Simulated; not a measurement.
A first try at a ladder of methods at one geometry of CH4FISi, SMILES FC([SiH3])I, using the program's Python interface.

Run as a notebook:

In [1]:
```python
import dft as az
```

In [2]:
```python
BASIS = "def2-SVP"
```

In [3]:
```python
GEOMETRY = """
F     0.14000   -0.51310   -1.84440
C    -0.25410    0.36360   -0.83380
Si    0.37870   -0.29560    0.74070
I    -2.28170    0.45210   -0.73470
H     0.17270    1.34220   -1.07960
H     0.07660    0.61260    1.89720
H     1.92440   -0.37920    0.72580
H    -0.06450   -1.63970    1.07310
"""
```

In [4]:
```python
molecule = az.Crystal.molecule()
for line in GEOMETRY.strip().splitlines():
    symbol, *xyz = line.split()
    molecule = molecule.atom(symbol, [float(v) for v in xyz])
```

In [5]:
```python
setup = molecule.calculation().basis(gaussian=BASIS)

methods = ["mp2", "ccsd", "ccsd_t"]
reports = [setup.correlation(m).run(threads=1).report for m in methods]
print(f"Hartree-Fock reference {reports[0]['reference_energy_ev'] / 27.211386246:.6f} Ha")
best = reports[-1]["free_energy_ev"] - reports[-1]["reference_energy_ev"]
for method, each in zip(methods, reports):
    gained = each["free_energy_ev"] - each["reference_energy_ev"]
    print(f"{method:8s} total {each['energy'] / 27.211386246:.6f} Ha  correlation {gained:9.4f} eV  ({100 * gained / best:.1f} % of the last)")
```
```text
Hartree-Fock reference -724.971715 Ha
Traceback (most recent call last):
  File "<cell 5>", line 9, in <module>
    print(f"{method:8s} total {each['energy'] / 27.211386246:.6f} Ha  correlation {gained:9.4f} eV  ({100 * gained / best:.1f} % of the last)")
                               ~~~~^^^^^^^^^^
KeyError: 'energy'
```

Find the fault and give the corrected session.

The fault: the report has no such key (the free energy stands under free_energy_ev). Mended:

```diff
--- before
+++ after
@@
     gained = each["free_energy_ev"] - each["reference_energy_ev"]
-    print(f"{method:8s} total {each['energy'] / 27.211386246:.6f} Ha  correlation {gained:9.4f} eV  ({100 * gained / best:.1f} % of the last)")
+    print(f"{method:8s} total {each['free_energy_ev'] / 27.211386246:.6f} Ha  correlation {gained:9.4f} eV  ({100 * gained / best:.1f} % of the last)")
```

Notebook, run cell by cell (the value of a cell's last expression is shown):

(earlier cells as before)

**Cell 5**
```python
setup = molecule.calculation().basis(gaussian=BASIS)

methods = ["mp2", "ccsd", "ccsd_t"]
reports = [setup.correlation(m).run(threads=1).report for m in methods]
print(f"Hartree-Fock reference {reports[0]['reference_energy_ev'] / 27.211386246:.6f} Ha")
best = reports[-1]["free_energy_ev"] - reports[-1]["reference_energy_ev"]
for method, each in zip(methods, reports):
    gained = each["free_energy_ev"] - each["reference_energy_ev"]
    print(f"{method:8s} total {each['free_energy_ev'] / 27.211386246:.6f} Ha  correlation {gained:9.4f} eV  ({100 * gained / best:.1f} % of the last)")
```
Output:
```text
Hartree-Fock reference -724.971715 Ha
mp2      total -725.517939 Ha  correlation  -14.8635 eV  (90.9 % of the last)
ccsd     total -725.558108 Ha  correlation  -15.9565 eV  (97.6 % of the last)
ccsd_t   total -725.572521 Ha  correlation  -16.3487 eV  (100.0 % of the last)
```

Reading the output:
- Total energies depend on the basis set; only differences at equal settings carry meaning.
- The geometry is a force-field or estimated start, not a minimum of this method, and the basis set is short of its limit. A lower total doesn't mark the better method: functionals have no common bound, and MP2 and coupled cluster aren't variational.
- def2 sets replace the cores of elements past krypton by effective core potentials.
- Inner cores stay frozen; a filled d shell under the valence of the heavier atoms is correlated with it.
- Finished in 16 s on 1 thread of Intel(R) Xeon(R) 6975P-C (Granite Rapids), with other jobs on the host, peak memory 0.43 GiB.

(Lines on the test bed's own set-up are left out of the output.)
